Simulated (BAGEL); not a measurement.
# HF/def2-SVP (density fitting with qzvpp-jkfit) run of C5HN (penta-2,4-diynenitrile)

Aim: the electronic atomisation energy of C5HN (penta-2,4-diynenitrile) at HF/def2-SVP (density fitting with qzvpp-jkfit), from 4 runs. 

The calculation is run with BAGEL 1.2.2.

15 further runs of the same task are left out: 9 that didn't finish, 6 set aside as unsound or not needed.

### 1 The structure to begin with

C5HN: 7 atoms, total charge 0, spin state singlet. SMILES: `C#CC#CC#N`. Geometry: relaxed at GFN2-xTB.

Bond lengths: C1–C2 1.207 Å, C2–C3 1.350 Å, C3–C4 1.216 Å, C4–C5 1.355 Å, C5–N6 1.151 Å, C1–H7 1.049 Å. Angles: C1–C2–C3 179.4°, C2–C3–C4 179.8°, C3–C4–C5 179.4°, C4–C5–N6 179.8°, C2–C1–H7 179.6°.

### 2 The energy at HF/def2-SVP (density fitting with qzvpp-jkfit)

hf.json

```json
{ "bagel" : [

{
  "title" : "molecule",
  "basis" : "svp",
  "df_basis" : "qzvpp-jkfit",
  "angstrom" : "true",
  "geometry" : [
    { "atom" : "C", "xyz" : [       1.512020,      -1.180560,      -1.689380 ] },
    { "atom" : "C", "xyz" : [       0.789280,      -0.627800,      -0.896910 ] },
    { "atom" : "C", "xyz" : [      -0.008070,      -0.005770,      -0.003000 ] },
    { "atom" : "C", "xyz" : [      -0.724000,       0.554310,       0.805470 ] },
    { "atom" : "C", "xyz" : [      -1.515250,       1.191580,       1.702190 ] },
    { "atom" : "N", "xyz" : [      -2.188220,       1.729710,       2.464810 ] },
    { "atom" : "H", "xyz" : [       2.134240,      -1.661470,      -2.383180 ] }
  ]
},

{ "title" : "hf" },

{ "title" : "print", "file" : "orbitals.molden", "orbitals" : "true" }

]}
```

On the command line:

```console
$ BAGEL_NUM_THREADS=1 BAGEL hf.json > hf.out
```

Log:

```text
* using 1 threads per process

  ===============================================================
  ===============================================================

  *** Geometry ***

  { "atom" : "C", "xyz" : [      2.857304,     -2.230935,     -3.192466 ] },
  { "atom" : "C", "xyz" : [      1.491523,     -1.186370,     -1.694914 ] },
  { "atom" : "C", "xyz" : [     -0.015250,     -0.010904,     -0.005669 ] },
  { "atom" : "C", "xyz" : [     -1.368162,      1.047494,      1.522118 ] },
  { "atom" : "C", "xyz" : [     -2.863408,      2.251760,      3.216673 ] },
  { "atom" : "N", "xyz" : [     -4.135137,      3.268678,      4.657816 ] },
  { "atom" : "H", "xyz" : [      4.033129,     -3.139723,     -4.503558 ] },

  Number of auxiliary basis functions:      470

  Since a DF basis is specified, we compute 2- and 3-index integrals:
    o Being stored without compression. Storage requirement is 0.030 GB

  Number of basis functions:       89
  Number of electrons      :       38

    * METHOD: MOLECULE                             0.15

  *** RHF ***

  === Nuclear Repulsion ===
   144.5996590452

      * DIIS with orbital gradients will be used.

  === RHF iteration (svp) ===
      0       -243.87993240          0.01451293           0.04
      1       -243.96831842          0.01134660           0.04
      2       -244.02870354          0.00256375           0.04
      3       -244.03286776          0.00073762           0.04
      4       -244.03319215          0.00022530           0.04
      5       -244.03322605          0.00006967           0.04
      6       -244.03323018          0.00003441           0.04
      7       -244.03323081          0.00001224           0.04
      8       -244.03323089          0.00000233           0.04
      9       -244.03323089          0.00000114           0.05
     10       -244.03323089          0.00000047           0.04
     11       -244.03323089          0.00000012           0.04
     12       -244.03323089          0.00000005           0.04
     13       -244.03323089          0.00000002           0.04
     14       -244.03323089          0.00000001           0.04
    * SCF iteration converged.

    * Permanent dipole moment:
           (   -1.109612,     0.873554,     1.247110) a.u.

    * METHOD: HF                                   0.72

    * METHOD: PRINT                                0.01

  ===============================================================
```

Wall time 1.2 s (1 thread of Intel Xeon 6975P-C (Granite Rapids), shared host); peak memory 0.12 GiB.

### 3 The C atom at the same level

input.json

```json
{ "bagel": [

{
  "title": "molecule",
  "basis": "svp",
  "df_basis": "qzvpp-jkfit",
  "angstrom": true,
  "geometry": [
    { "atom": "C", "xyz": [       0.000000,       0.000000,       0.000000 ] }
  ]
},

{
  "title": "uhf",
  "charge": 0,
  "nopen": 2
},

{
  "title": "print",
  "file": "orbitals.molden",
  "orbitals": true
}

]}
```

Run the same way, it converges to -37.64522 Eh (log not shown).

### 4 The H atom at the same level

calc.json

```json
{ "bagel" : [

{
  "title" : "molecule",
  "basis" : "svp",
  "df_basis" : "qzvpp-jkfit",
  "angstrom" : "true",
  "geometry" : [
    { "atom" : "H", "xyz" : [    0.000000,    0.000000,    0.000000 ] }
  ]
},
{ "title" : "uhf", "nopen" : 1 },
{ "title" : "print", "file" : "orbitals.molden", "orbitals" : "true" }

]}
```

On the command line:

```console
$ BAGEL_NUM_THREADS=1 BAGEL calc.json > calc.out
```

Log:

```text
* using 1 threads per process

  ===============================================================
  ===============================================================

  *** Geometry ***

  { "atom" : "H", "xyz" : [      0.000000,      0.000000,      0.000000 ] },

  Number of auxiliary basis functions:       18

  Since a DF basis is specified, we compute 2- and 3-index integrals:
    o Being stored without compression. Storage requirement is 0.000 GB

  Number of basis functions:        5
  Number of electrons      :        1

    * METHOD: MOLECULE                             0.01

  *** Open-shell HF ***

  === Nuclear Repulsion ===
     0.0000000000

      * DIIS with orbital gradients will be used.

  === UHF iteration (svp) ===
      0         -0.48880011          0.03455312           0.00
      1         -0.49787654          0.01272374           0.00
      2         -0.49909101          0.00465624           0.00
      3         -0.49927841          0.00000000           0.00
    * SCF iteration converged.

    * S^2 (UHF) is 0.7500

    * Permanent dipole moment:
           (    0.000000,     0.000000,     0.000000) a.u.

    * METHOD: UHF                                  0.01

    * METHOD: PRINT                                0.00

  ===============================================================
```

Run time: 0.34 s. Hardware: 1 thread of Intel Xeon 6975P-C (Granite Rapids), shared host; peak memory 0.08 GiB.

### 5 The N atom

input.json

```json
{ "bagel" : [

{
  "title" : "molecule",
  "basis" : "svp",
  "df_basis" : "qzvpp-jkfit",
  "angstrom" : true,
  "geometry" : [
    { "atom" : "N", "xyz" : [       0.000000,       0.000000,       0.000000 ] }
  ]
},

{
  "title" : "uhf",
  "nopen" : 3
},

{
  "title" : "print",
  "file" : "orbitals.molden",
  "orbitals" : true
}

]}
```

Run the same way, it converges to -54.33652 Eh (log not shown).

### 6 Summary of results

Level: HF/def2-SVP (density fitting with qzvpp-jkfit).

```
                     quantity          value
       molecule: total energy  -244.03323 Eh
      molecule: dipole moment         4.79 D
        molecule: HOMO energy      -10.64 eV
        molecule: LUMO energy        1.25 eV
      molecule: HOMO–LUMO gap       11.89 eV
         C atom: total energy   -37.64522 Eh
        C atom: dipole moment         0.00 D
                 C atom: ⟨S²⟩          2.007
         H atom: total energy    -0.49928 Eh
        H atom: dipole moment         0.00 D
                 H atom: ⟨S²⟩          0.750
         N atom: total energy   -54.33652 Eh
        N atom: dipole moment         0.00 D
                 N atom: ⟨S²⟩          3.757
electronic atomisation energy      26.431 eV
```

In words: Taking the molecule apart into free atoms costs 26.43 eV (2550 kJ/mol), before zero-point energy and without spin-orbit coupling. Hartree–Fock lacks the correlation of the bonding pairs, which as a rule makes this value much too low; in minimal bases other errors can mask that.
